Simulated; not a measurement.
# InGaAs2 (ordered alloy on zincblende lattice): maximally localised Wannier functions, part 4 of 4

Aim: build maximally localised Wannier functions for InGaAs2 (ordered alloy on zincblende lattice) from several sets of trial orbitals, and check spreads and centres, and how well the models interpolate the bands. The runs, in order: PBE, anion s p, 4×4×4; PBE, anion s p, 4×4×2; PBE, anion s p, 6×6×4; PBE, anion p, 4×4×4; PBE, all s p, disentangled, 4×4×4; PBE, cation s and anion p, disentangled, 4×4×4; r2SCAN, anion s p, 4×4×4; r2SCAN, anion p, 4×4×4; HSE06, anion s p, 4×4×4; HSE06, all s p, disentangled, 4×4×4 (level, trial orbitals, Wannier mesh).

unnamed code; plane waves, PAW; no spin-orbit coupling unless a run is so named. The steps go on from the part before.

## Step 11: HSE06, all s p, disentangled, 4×4×4

Contents of input.yaml:

```yaml
crystal:
  lattice:
    - [4.1559802593, 0.0, 0.0]
    - [0.0, 4.1559802593, 0.0]
    - [0.0, 0.0, 5.9135166472]
  atoms:
    - { symbol: Ga, position: [0.0, 0.0, 0.0] }
    - { symbol: As, position: [0.0, 0.5, 0.2300713556] }
    - { symbol: In, position: [0.5, 0.5, 0.5] }
    - { symbol: As, position: [0.5, 0.0, 0.7699286444] }
kpoints:
  mp_grid: { grid: [4, 4, 4] }
  band_path:
    path:
      - [0.0, 0.0, 0.0]
      - [0.0, 0.5, 0.0]
      - [0.5, 0.5, 0.0]
      - [0.0, 0.0, 0.5]
      - [0.0, 0.5, 0.5]
      - [0.5, 0.5, 0.5]
    npoints: 1
hamiltonian:
  xc: hse06
scf:
  occupations: { method: fermi_dirac, width: 0.02 }
  n_extra_bands: 16
output:
  forces: false
  stress: false
  eigenvalues: true
  wannier:
    kmesh: [4, 4, 4]
    projections:
      - { species: As, l: s, shell: 4 }
      - { species: As, l: p, shell: 4 }
      - { species: Ga, l: s, shell: 4 }
      - { species: Ga, l: p, shell: 4 }
      - { species: In, l: s, shell: 5 }
      - { species: In, l: p, shell: 5 }
    minimise: true
    write_hr: true
    conv_tol: 1.0e-08
    max_iter: 3000
    disentanglement: { window: [-18.56, 24.09], frozen_window: [-0.56, 9.59] }
```

Run with:

```bash
$ dft run input.yaml --threads 4 --pin off --max-ram 3686MiB --backend cpu --events-out ev --progress --plain --runs-dir out
```

Log:

```text
Warning: RAYON_NUM_THREADS=4 ignored (pool sized by the plan → 4); use --threads N
scf.n_extra_bands = 16 over 28 filled bands (N_el = 56.0): the run solves 44 bands
Engine: dft, aarch64-unknown-linux-gnu
Pseudopotentials: kind: paw
Pseudopotential: Ga, paw, valence charge 13, recommended cutoff 420 eV (normal), Ga.paw
Pseudopotential: As, paw, valence charge 15, recommended cutoff 420 eV (normal), As.paw
Pseudopotential: In, paw, valence charge 13, recommended cutoff 420 eV (normal), In.paw
Functional definition: HSE06
  parameter a = 0.25
  parameter omega = 0.11/bohr
  exchange = pbe_x - a*pbe_x_sr(omega) + a*exact_x_sr(omega)
  correlation = pbe_c
Crystal: 4 atoms, lattice volume = 102.139 Å³
Basis set: ecut = 420 eV, 1955 PW (Γ)
Bands: 44, of which v1, the nominal top of the filled ones, is band 28 counted from 1 (27 counted from 0)
Symmetry: 8 space group operations
Space group: P-4m2 (ITA 115), of the structure as read, at distance tolerance 4.7e-5 Å
k-points: 18 of 64 (time reversal used)
Non-local potential: Ga, projectors of the file, l = 0: 2, l = 1: 2, l = 2: 3, l = 3: 1
Non-local potential: As, projectors of the file, l = 0: 2, l = 1: 2, l = 2: 3, l = 3: 1
Non-local potential: In, projectors of the file, l = 0: 2, l = 1: 2, l = 2: 2, l = 3: 2
PAW form: soft (Blöchl's): semilocal exchange-correlation on the pseudo side does not see the compensation charge
PAW frozen core: Ga, regenerated for the run's functional, and the local potential with it (the file was generated under x = pbe(κ = 0.804, μ = 0.2195149727645171), c = pbe(β = 0.06672455060314922))
PAW frozen core: As, regenerated for the run's functional, and the local potential with it (the file was generated under x = pbe(κ = 0.804, μ = 0.2195149727645171), c = pbe(β = 0.06672455060314922))
PAW frozen core: In, regenerated for the run's functional, and the local potential with it (the file was generated under x = pbe(κ = 0.804, μ = 0.2195149727645171), c = pbe(β = 0.06672455060314922))
PAW one-centre angular grid: Ga, 590 points (default); XC on 64 Gauss nodes
PAW one-centre angular grid: As, 590 points (default); XC on 64 Gauss nodes
PAW one-centre angular grid: In, 590 points (default); XC on 64 Gauss nodes
Initial density: superposition of atomic densities (neutral atoms: chi_scale 0, normalization atom), corrected by the library's trained network
Initial wavefunctions: pseudopotential atomic-orbital guess
Functional: x = pbe(κ = 0.804, μ = 0.2195149727645171), c = pbe(β = 0.06672455060314922), warm-up for x = pbe(κ = 0.804, μ = 0.2195149727645171) + 0.25 (exact − pbe) at short range (hse, ω = 0.20786987370883472 Å⁻¹), c = pbe(β = 0.06672455060314922); HSE06 as pw.x's `hse` composes it (authors' and Libxc's form: `xc: wpbeh`)
SCF iter   1: F=—  HF=-19094.114355 eV  |F-HF|=—  |Δ(HF+E_count)|=         —  Δρ=1.75e-3  dr2=6.15e-3  ethr=1.77e-3  ⟨swp⟩=11.6  Hψ=3684  notcnv=1
preconditioner: auto → none  [insulator: Δε(μ)=0.586 eV  Ē_g=18.078 eV  σ=0.020 eV  W_gap=0.50  n_scr=28 (ndim 8)  ℏωp=22.0 eV  f_vac=0.097  D(μ)=0.78/eV (n_scr^D=2)]
SCF iter   2: F=—  HF=-19094.113096 eV  |F-HF|=—  |Δ(HF+E_count)|=   1.26e-3  Δρ=6.34e-4  dr2=7.39e-4  ethr=1.10e-5  ⟨swp⟩=5.2  Hψ=2364  notcnv=0  defer=7
SCF iter   3: F=—  HF=-19094.112963 eV  |F-HF|=—  |Δ(HF+E_count)|=   1.33e-4  Δρ=2.85e-4  dr2=1.06e-4  ethr=1.32e-6  ⟨swp⟩=3.2  Hψ=1589  notcnv=0  defer=4
SCF iter   4: F=—  HF=-19094.113020 eV  |F-HF|=—  |Δ(HF+E_count)|=   5.72e-5  Δρ=1.25e-4  dr2=3.30e-5  ethr=1.90e-7  ⟨swp⟩=3.7  Hψ=1673  notcnv=0  defer=3
iter 5 solved again at ethr=1.78e-9 eV; its pass at ethr=5.89e-8 eV (dr2=9.99e-7 eV) is discarded
SCF iter   5: F=—  HF=-19094.113022 eV  |F-HF|=—  |Δ(HF+E_count)|=   2.37e-6  Δρ=4.14e-5  dr2=1.07e-6  ethr=1.78e-9  ⟨swp⟩=4.1  Hψ=3388  notcnv=0  defer=1
SCF iter   6: F=—  HF=-19094.113024 eV  |F-HF|=—  |Δ(HF+E_count)|=   1.50e-6  Δρ=1.57e-5  dr2=1.60e-7  ethr=1.78e-9  ⟨swp⟩=3.2  Hψ=1560  notcnv=0
SCF iter   7: F=—  HF=-19094.113024 eV  |F-HF|=—  |Δ(HF+E_count)|=   2.66e-7  Δρ=2.87e-6  dr2=7.63e-9  ethr=2.86e-10  ⟨swp⟩=3.1  Hψ=1536  notcnv=0
SCF iter   8: F=—  HF=-19094.113024 eV  |F-HF|=—  |Δ(HF+E_count)|=   1.08e-8  Δρ=1.19e-6  dr2=9.95e-10  ethr=1.36e-11  ⟨swp⟩=4.0  Hψ=1946  notcnv=0
SCF iter   9: F=-19094.113024 eV  HF=-19094.113024 eV  |F-HF|=1.71e-10  |Δ(HF+E_count)|=   1.76e-9  Δρ=3.08e-7  dr2=1.01e-10  ethr=1.78e-12  ⟨swp⟩=3.0  Hψ=1623  notcnv=0
SCF 1 converged in 9 iterations: F = -19094.113024 eV  dr2 = 1.01e-10
Initial density: handed on by an earlier stage of this run
Initial wavefunctions: those handed on with the density
Functional: x = pbe(κ = 0.804, μ = 0.2195149727645171) + 0.25 (exact − pbe) at short range (hse, ω = 0.20786987370883472 Å⁻¹), c = pbe(β = 0.06672455060314922); HSE06 as pw.x's `hse` composes it (authors' and Libxc's form: `xc: wpbeh`)
Exchange kernel: α = 0.2500, screened, ω = 0.2079 Å⁻¹, Wigner–Seitz truncation, v(0) = 1040.8365 eV·Å³, q-mesh 4×4×4, nearest image of the exchange supercell L = 16.62 Å, pair-density grid 20×20×27, without the augmentation charges, whose exchange is taken in its separable form by FFT convolution over the k-point mesh (sized by the pseudopotential files, 30×30×40 at the most), smooth part of the exact exchange by density-matrix convolution
Frozen-core exchange: fock
iter 1 solved again at ethr=5.29e-5 eV; its pass at ethr=1.00e-1 eV (dr2=2.96e-2 eV) is discarded
SCF iter   1: F=—  HF=-19101.098599 eV  |F-HF|=—  |Δ(HF+E_count)|=         —  Δρ=1.02e-2  dr2=4.27e-2  ethr=5.29e-5  ⟨swp⟩=4.9  Hψ=4549  notcnv=0
preconditioner: auto → none  [insulator: Δε(μ)=0.511 eV  Ē_g=20.521 eV  σ=0.020 eV  W_gap=1.00  n_scr=28 (ndim 8)  ℏωp=22.0 eV  f_vac=0.093  D(μ)=0.00/eV (n_scr^D=0)]
SCF iter   2: F=—  HF=-19101.088463 eV  |F-HF|=—  |Δ(HF+E_count)|=   1.01e-2  Δρ=3.97e-3  dr2=6.33e-3  ethr=5.29e-5  ⟨swp⟩=4.4  Hψ=2377  notcnv=0
SCF iter   3: F=—  HF=-19101.089579 eV  |F-HF|=—  |Δ(HF+E_count)|=   1.12e-3  Δρ=1.38e-3  dr2=8.94e-4  ethr=1.11e-5  ⟨swp⟩=3.2  Hψ=1633  notcnv=0  defer=4
SCF iter   4: F=—  HF=-19101.089655 eV  |F-HF|=—  |Δ(HF+E_count)|=   7.67e-5  Δρ=4.19e-4  dr2=4.74e-4  ethr=1.57e-6  ⟨swp⟩=3.4  Hψ=1870  notcnv=0  defer=2
SCF iter   5: F=-19101.089464 eV  HF=-19101.089482 eV  |F-HF|=1.87e-5  |Δ(HF+E_count)|=   1.73e-4  Δρ=1.02e-4  dr2=1.13e-5  ethr=8.18e-7  ⟨swp⟩=3.2  Hψ=1367  notcnv=0  defer=3
SCF 2 stopped early in 5 iterations: F = -19101.089464 eV  dr2 = 1.13e-5
hybrid outer 1: dexx = +2.216e-2 eV, tail = 1.75e-4 eV
Exchange kernel: α = 0.2500, screened, ω = 0.2079 Å⁻¹, Wigner–Seitz truncation, v(0) = 1040.8365 eV·Å³, q-mesh 4×4×4, nearest image of the exchange supercell L = 16.62 Å, pair-density grid 20×20×27, without the augmentation charges, whose exchange is taken in its separable form by FFT convolution over the k-point mesh (sized by the pseudopotential files, 30×30×40 at the most), smooth part of the exact exchange by density-matrix convolution
Frozen-core exchange: fock
SCF iter   1: F=—  HF=-19101.089826 eV  |F-HF|=—  |Δ(HF+E_count)|=         —  Δρ=6.71e-5  dr2=4.50e-6  ethr=1.57e-6  ⟨swp⟩=4.7  Hψ=1854  notcnv=0
preconditioner: auto → none  [insulator: Δε(μ)=0.656 eV  Ē_g=20.428 eV  σ=0.020 eV  W_gap=1.00  n_scr=28 (ndim 8)  ℏωp=22.0 eV  f_vac=0.094  D(μ)=0.00/eV (n_scr^D=0)]
SCF iter   2: F=—  HF=-19101.089829 eV  |F-HF|=—  |Δ(HF+E_count)|=   3.04e-6  Δρ=3.74e-5  dr2=1.19e-6  ethr=7.38e-9  ⟨swp⟩=4.2  Hψ=1945  notcnv=0  defer=1
iter 3 solved again at ethr=2.00e-10 eV; its pass at ethr=2.08e-9 eV (dr2=1.12e-7 eV) is discarded
SCF iter   3: F=—  HF=-19101.089829 eV  |F-HF|=—  |Δ(HF+E_count)|=   1.63e-7  Δρ=1.26e-5  dr2=1.29e-7  ethr=2.00e-10  ⟨swp⟩=4.2  Hψ=3043  notcnv=0  defer=31
SCF iter   4: F=-19101.089829 eV  HF=-19101.089829 eV  |F-HF|=7.35e-9  |Δ(HF+E_count)|=   2.60e-9  Δρ=4.09e-6  dr2=1.68e-8  ethr=2.00e-10  ⟨swp⟩=3.8  Hψ=1518  notcnv=0  defer=5
SCF 3 converged in 4 iterations: F = -19101.089829 eV  dr2 = 1.68e-8
hybrid outer 2: dexx = +1.962e-6 eV, tail = 8.46e-8 eV, Δε = 9.24e-3 eV (about 3.40e-4 eV left of the loop's levels)
NSCF: frozen V_eff on 6 k-points
NSCF: frozen V_eff on 21 k-points
the Wannier pass solved 21 of the 64 points of its mesh, and has the states at the others by symmetry: states obtained by the crystal's operations at points that were solved too leave a residual of 2.44e-13 eV (read by the count's bands and the next), within 8.33e-6 eV
NSCF: frozen V_eff on 21 k-points
the Wannier pass solved 21 of the 64 points of its mesh, and has the states at the others by symmetry: states obtained by the crystal's operations at points that were solved too leave a residual of 1.86e-13 eV (read by the count's bands and the next), within 8.33e-6 eV
hybrid SCF converged: 2 outer / 9 inner (+9 warm-up), last move |dexx| = 1.96e-6 eV, tail = 8.46e-8 eV
Stability not checked: this state was not tested for a lower state beside it, because the functional holds exact exchange (a hybrid, or Hartree-Fock), whose exchange loop this test does not read (fock_operator; see scf.lower_state_search)
Free energy (F): -19101.089829 eV
Frozen-core exchange: fock
Harris-Foulkes:  -19101.089829 eV  (|F-HF|=7.35e-9)
Internal energy: -19101.089829 eV  (E = F + TS)
E sigma→0 (E₀):  -19101.089829 eV
Fermi energy:    7.770537 eV
--- Per-component energies (eV) ---
  E_band       = -776.507043
  E_kinetic    = 563.200619
  E_local      = -7287.755887  (includes V_loc(G=0)·N_el)
  E_nonlocal   = -548.024599
  E_hartree    = 3608.356693
  E_xc         = -353.581708
  E_vxc        = -252.152720  (∫ρ·V_xc dr)
  E_exx        = -202.858956  (= α·E_x^exact, valence–valence)
  E_paw        = -9708.878263  (= ΣΔE_a)
  E_vpaw       = -62.764801  (= ΣTr[D̂ρ^β])
  E_aug_tail   = -0.000077  (compensation charges beyond the density's cutoff)
  E_ewald      = -5170.650638
  E_core_change = -0.897013  (= ΣΔE_core)
  E_smearing   = -0.000000  (= −TS)
  E_closure    = -0.000000  (closes the sum)
  Σ components = -19101.089829   (vs F -19101.089829, Δ=-3.64e-12)
--- Band table (eV; the first three rows and the last of 18) ---
  k-point 0: bands = ["-31.0594", "-31.0594", "-31.0540", "-31.0539", "-31.0523", "-31.0523", "-31.0434", "-31.0430", "-31.0374", "-31.0368", "-10.1107", "-10.0711", "-10.0711", "-10.0350", "-9.9967", "-8.8275", "-8.6931", "-8.6931", "-8.6167", "-8.5990", "-5.9519", "-3.5439", "0.6285", "4.6902", "4.6902", "7.2976", "7.4354", "7.4354", "8.0918", "9.5895", "9.9676", "12.0034", "12.0034", "12.0443", "15.7524", "17.7516", "18.0578", "18.0578", "18.1899", "19.0357", "19.1134", "19.4814", "19.4814", "20.9284"]
  k-point 1: bands = ["-31.0594", "-31.0594", "-31.0540", "-31.0539", "-31.0523", "-31.0523", "-31.0434", "-31.0431", "-31.0374", "-31.0369", "-10.1106", "-10.0710", "-10.0710", "-10.0348", "-9.9967", "-8.8332", "-8.6939", "-8.6939", "-8.6150", "-8.5990", "-5.7202", "-4.0831", "1.4801", "4.9356", "4.9356", "5.4121", "6.8531", "6.8531", "9.6319", "9.7201", "10.6129", "11.4158", "12.8833", "12.8833", "15.7602", "16.7988", "16.7988", "16.8760", "17.4338", "18.3553", "19.8104", "19.8104", "20.2836", "20.5408"]
  k-point 2: bands = ["-31.0594", "-31.0594", "-31.0540", "-31.0540", "-31.0523", "-31.0523", "-31.0433", "-31.0432", "-31.0373", "-31.0369", "-10.1105", "-10.0708", "-10.0708", "-10.0346", "-9.9967", "-8.8387", "-8.6946", "-8.6946", "-8.6134", "-8.5990", "-5.2232", "-4.8252", "3.2592", "3.3225", "5.3954", "5.3954", "6.1226", "6.1226", "10.0354", "10.1118", "11.0002", "11.5670", "14.5051", "14.5051", "14.6250", "14.9748", "14.9748", "15.8024", "18.6145", "19.4697", "19.6923", "19.6991", "21.2327", "21.2327"]
  k-point 17: bands = ["-31.0601", "-31.0591", "-31.0533", "-31.0533", "-31.0527", "-31.0521", "-31.0425", "-31.0425", "-31.0373", "-31.0373", "-10.1031", "-10.1031", "-10.0419", "-10.0235", "-10.0099", "-8.7953", "-8.7953", "-8.6471", "-8.6401", "-8.5861", "-3.4904", "-3.4904", "0.2262", "1.4600", "3.9061", "4.0332", "4.1513", "4.1513", "12.5836", "12.5836", "12.6127", "12.6774", "13.3737", "13.3737", "14.0775", "14.3036", "18.4202", "19.4343", "20.1356", "20.1356", "20.4937", "21.2537", "21.6965", "21.6965"]
Wannier search: line search 1 of at most 3000: gauge-dependent spread (as the search counts it) 11.6439808 Å², largest recent change 3.5e0 Å² and fall left 8.3e-3 Å² against conv_tol 1.0e-8 Å², 0 stops escaped
```

Run time: 6.1 min. Hardware: 4 threads of Arm Neoverse V1, shared host; peak memory 2.5 GiB.

The windows are typed on the program's own energy scale, on which the last band filled by count tops at 7.44 eV.

The head of wannier.spreads.toml:

```toml
omega_i_ang2 = 23.682175157789402
omega_d_ang2 = 0.026649494612376458
omega_od_ang2 = 3.5500765329965964
omega_total_ang2 = 27.258901185398376
least_projectability = 0.8379096906777457
b_vectors_match_mmn = true
n_iter = 32
converged = true
rejected_fitted_steps = 0
dis_converged = true
dis_n_iter = 193
dis_n_moved = 0
dis_level_miss = 0.010233182621012225
```

The functions (centres in Å, on-site energies from the top of the filled bands):

| n | x | y | z | spread (Å²) | on-site (eV) | nearest atoms | distance (Å) |
| --- | --- | --- | --- | --- | --- | --- | --- |
| 1 | 0.000 | 1.563 | 1.751 | 1.475 | -1.321 | As2 | 0.65 |
| 2 | 1.563 | 0.000 | 4.162 | 1.475 | -1.321 | As4 | 0.65 |
| 3 | -0.538 | 2.078 | 1.003 | 1.452 | -1.471 | As2 | 0.65 |
| 4 | 0.538 | 2.078 | 1.003 | 1.452 | -1.471 | As2 | 0.65 |
| 5 | 0.000 | 2.593 | 1.751 | 1.475 | -1.321 | As2 | 0.65 |
| 6 | 2.078 | -0.538 | 4.911 | 1.452 | -1.471 | As4 | 0.65 |
| 7 | 2.593 | 0.000 | 4.162 | 1.475 | -1.321 | As4 | 0.65 |
| 8 | 2.078 | 0.538 | 4.911 | 1.452 | -1.471 | As4 | 0.65 |
| 9 | 0.660 | 0.000 | 0.472 | 1.850 | 1.898 | Ga1 | 0.81 |
| 10 | 0.000 | -0.660 | -0.472 | 1.850 | 1.898 | Ga1 | 0.81 |
| 11 | -0.660 | 0.000 | 0.472 | 1.850 | 1.898 | Ga1 | 0.81 |
| 12 | 0.000 | 0.660 | -0.472 | 1.850 | 1.898 | Ga1 | 0.81 |
| 13 | 2.830 | 2.078 | 3.462 | 2.038 | 2.299 | In3 | 0.91 |
| 14 | 2.078 | 2.830 | 2.452 | 2.038 | 2.299 | In3 | 0.91 |
| 15 | 1.326 | 2.078 | 3.462 | 2.038 | 2.299 | In3 | 0.91 |
| 16 | 2.078 | 1.326 | 2.452 | 2.038 | 2.299 | In3 | 0.91 |

## Step 12: All runs side by side

| run | functions | total spread (Å²) | invariant part (Å²) | mean spread (Å²) | largest miss of a band (eV) | time |
| --- | --- | --- | --- | --- | --- | --- |
| PBE, anion s p, 4×4×4 | 8 | 17.850 | 16.506 | 2.231 | 0.47 | 11 s |
| PBE, anion s p, 4×4×2 | 8 | 16.821 | 15.293 | 2.103 | 0.73 | 10 s |
| PBE, anion s p, 6×6×4 | 8 | 19.053 | 17.744 | 2.382 | 0.39 | 14 s |
| PBE, anion p, 4×4×4 | 6 | 20.163 | 19.264 | 3.361 | 0.55 | 11 s |
| PBE, all s p, disentangled, 4×4×4 | 16 | 26.567 | 23.161 | 1.660 | 1.22 | 19 s |
| PBE, cation s and anion p, disentangled, 4×4×4 | 8 | 23.550 | 22.147 | 2.944 | 1.17 | 17 s |
| r2SCAN, anion s p, 4×4×4 | 8 | 17.703 | 16.381 | 2.213 | 0.45 | 17 s |
| r2SCAN, anion p, 4×4×4 | 6 | 20.222 | 19.173 | 3.370 | 0.44 | 17 s |
| HSE06, anion s p, 4×4×4 | 8 | 17.161 | 15.886 | 2.145 | not checked | 3.4 min |
| HSE06, all s p, disentangled, 4×4×4 | 16 | 27.259 | 23.682 | 1.704 | not checked | 6.1 min |

## Step 13: What came out

This closing draws on all 4 parts.

| quantity | value |
| --- | --- |
| total spread, PBE, anion s p, 4×4×4 | 17.85 Å² over 8 functions |
| total spread, PBE, anion s p, 4×4×2 | 16.82 Å² over 8 functions |
| total spread, PBE, anion s p, 6×6×4 | 19.05 Å² over 8 functions |
| total spread, PBE, anion p, 4×4×4 | 20.16 Å² over 6 functions |
| total spread, PBE, all s p, disentangled, 4×4×4 | 26.57 Å² over 16 functions |
| total spread, PBE, cation s and anion p, disentangled, 4×4×4 | 23.55 Å² over 8 functions |
| total spread, r2SCAN, anion s p, 4×4×4 | 17.70 Å² over 8 functions |
| total spread, r2SCAN, anion p, 4×4×4 | 20.22 Å² over 6 functions |
| total spread, HSE06, anion s p, 4×4×4 | 17.16 Å² over 8 functions |
| total spread, HSE06, all s p, disentangled, 4×4×4 | 27.26 Å² over 16 functions |
| centres of the first set | 0.91 to 0.95 Å from the nearest atom |

With PBE, anion s p, 4×4×4 the 8 functions move off the atoms, with a mean spread of 2.23 Å²; 92 % of the total is gauge invariant. The total spread goes from 16.82 Å² on 4×4×2 to 19.05 Å² on 6×6×4: finite differences in k understate it on coarse meshes, while the largest miss of a band goes from 0.73 to 0.39 eV. On one set and mesh the functional gives 17.85 (PBE), 17.70 (r2SCAN), 17.16 (HSE06) Å². The disentangled models miss some band by up to 1.2 eV, which may lie outside their frozen windows.
